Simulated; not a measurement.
# Li12YAl3H24: the cost of one run

Method: DFT, PBE, plane-wave PAW, default files, scalar-relativistic, as far as a step names no other.

### 1 The structure to begin with

The structure is trigonal, space group R-3 (No. 148). Conventional cell: a = 8.071 Å, b = 8.071 Å, c = 19.026 Å, α = 90.00°, β = 90.00°, γ = 120.00°. Li (site symmetry 1) is surrounded by 6 H at 1.89 to 2.12 Å. Around Y (site symmetry -3) lie 6 H at 1.73 Å. Al (site symmetry -3) has 6 H at 1.73 Å as nearest neighbours. Al (site symmetry 3) is surrounded by 6 H at 1.75 Å. H (site symmetry 1) is surrounded by 1 Al at 1.75 Å and 3 Li at 1.89 to 2.12 Å. H (site symmetry 1) is surrounded by 1 Y at 1.73 Å and 3 Li at 1.95 to 2.05 Å. Only part of the 9 independent sites is listed.

Structure file:

```xyz
40
Lattice="-4.0356 -2.3299 6.3420 4.0356 -2.3299 6.3420 0.0000 4.6599 6.3420" Properties=species:S:1:pos:R:3 pbc="T T T"
Li    2.7813   -0.7502    9.1112
Li   -1.2543    1.5797   12.2822
Li   -0.7409    2.7838    9.1112
Li   -0.7409   -1.8761   12.2822
Li   -2.0404   -2.0336    9.1112
Li    1.9952    0.2964   12.2822
Li    1.2543   -1.5797    6.7438
Li   -2.7813    0.7502    9.9148
Li    0.7409    1.8761    6.7438
Li    0.7409   -2.7838    9.9148
Li   -1.9952   -0.2964    6.7438
Li    2.0404    2.0336    9.9148
Y     0.0000    0.0000    4.7565
Al    0.0000    0.0000   14.2695
Al    0.0000    0.0000    0.0000
Al    0.0000    0.0000    9.5130
H    -0.5613   -1.3581   10.4710
H    -0.5613    3.3018    7.3000
H     1.4568    0.1929   10.4710
H    -2.5787   -2.1370    7.3000
H    -0.8955    1.1652   10.4710
H     3.1401   -1.1647    7.3000
H     0.5613   -3.3018   11.7260
H     0.5613    1.3581    8.5550
H     2.5787    2.1370   11.7260
H    -1.4568   -0.1929    8.5550
H    -3.1401    1.1647   11.7260
H     0.8955   -1.1652    8.5550
H     0.5424    1.2722    3.7101
H     0.5424    1.2722   13.2231
H    -1.3729   -0.1664    3.7101
H    -1.3729   -0.1664   13.2231
H     0.8305   -1.1058    3.7101
H     0.8305   -1.1058   13.2231
H    -0.5424   -1.2722    5.8029
H    -0.5424   -1.2722   15.3159
H     1.3729    0.1664    5.8029
H     1.3729    0.1664   15.3159
H    -0.8305    1.1058    5.8029
H    -0.8305    1.1058   15.3159
```

Atom 13 of the input is the impurity.

### 2 Gradients at the starting positions

input.yaml reads:

```yaml
crystal:
  lattice:
    - [-4.035585, -2.3299460861, 6.342]
    - [4.035585, -2.3299460861, 6.342]
    - [0.0, 4.6598921722, 6.342]
  atoms:
    - { symbol: Li, position: [0.18795, 0.87715, 0.37155] }
    - { symbol: Li, position: [0.68795, 0.37715, 0.87155] }
    - { symbol: Li, position: [0.37155, 0.18795, 0.87715] }
    - { symbol: Li, position: [0.87155, 0.68795, 0.37715] }
    - { symbol: Li, position: [0.87715, 0.37155, 0.18795] }
    - { symbol: Li, position: [0.37715, 0.87155, 0.68795] }
    - { symbol: Li, position: [0.31205, 0.62285, 0.12845] }
    - { symbol: Li, position: [0.81205, 0.12285, 0.62845] }
    - { symbol: Li, position: [0.12845, 0.31205, 0.62285] }
    - { symbol: Li, position: [0.62845, 0.81205, 0.12285] }
    - { symbol: Li, position: [0.62285, 0.12845, 0.31205] }
    - { symbol: Li, position: [0.12285, 0.62845, 0.81205] }
    - { symbol: "Y", position: [0.25, 0.25, 0.25] }
    - { symbol: Al, position: [0.75, 0.75, 0.75] }
    - { symbol: Al, position: [0.0, 0.0, 0.0] }
    - { symbol: Al, position: [0.5, 0.5, 0.5] }
    - { symbol: H, position: [0.71705, 0.57795, 0.35605] }
    - { symbol: H, position: [0.21705, 0.07795, 0.85605] }
    - { symbol: H, position: [0.35605, 0.71705, 0.57795] }
    - { symbol: H, position: [0.85605, 0.21705, 0.07795] }
    - { symbol: H, position: [0.57795, 0.35605, 0.71705] }
    - { symbol: H, position: [0.07795, 0.85605, 0.21705] }
    - { symbol: H, position: [0.78295, 0.92205, 0.14395] }
    - { symbol: H, position: [0.28295, 0.42205, 0.64395] }
    - { symbol: H, position: [0.14395, 0.78295, 0.92205] }
    - { symbol: H, position: [0.64395, 0.28295, 0.42205] }
    - { symbol: H, position: [0.92205, 0.14395, 0.78295] }
    - { symbol: H, position: [0.42205, 0.64395, 0.28295] }
    - { symbol: H, position: [0.0368, 0.1712, 0.377] }
    - { symbol: H, position: [0.5368, 0.6712, 0.877] }
    - { symbol: H, position: [0.377, 0.0368, 0.1712] }
    - { symbol: H, position: [0.877, 0.5368, 0.6712] }
    - { symbol: H, position: [0.1712, 0.377, 0.0368] }
    - { symbol: H, position: [0.6712, 0.877, 0.5368] }
    - { symbol: H, position: [0.4632, 0.3288, 0.123] }
    - { symbol: H, position: [0.9632, 0.8288, 0.623] }
    - { symbol: H, position: [0.123, 0.4632, 0.3288] }
    - { symbol: H, position: [0.623, 0.9632, 0.8288] }
    - { symbol: H, position: [0.3288, 0.123, 0.4632] }
    - { symbol: H, position: [0.8288, 0.623, 0.9632] }
kpoints:
  mp_grid: { grid: [3, 3, 3] }
scf:
  occupations: { method: fermi_dirac, width: 0.01 }
hamiltonian:
  xc: pbe
  pseudopotentials: { kind: paw }
output:
  forces: true
  stress: true
  populations: true
  efg:
    quadrupole_moments_barn: { Li: -0.0401, Al: 0.1466, H: 0.00285783 }
    contact_densities: true
```

The run is started by

```bash
$ dft run input.yaml --threads 1 --pin off --max-ram 2560MiB --backend cpu --events-out ev --progress --plain --runs-dir out
```

What time and memory should one allow on 1 thread of Intel Xeon 6975P-C (Granite Rapids), shared host?

About 12 s, with a peak of 0.71 GiB.
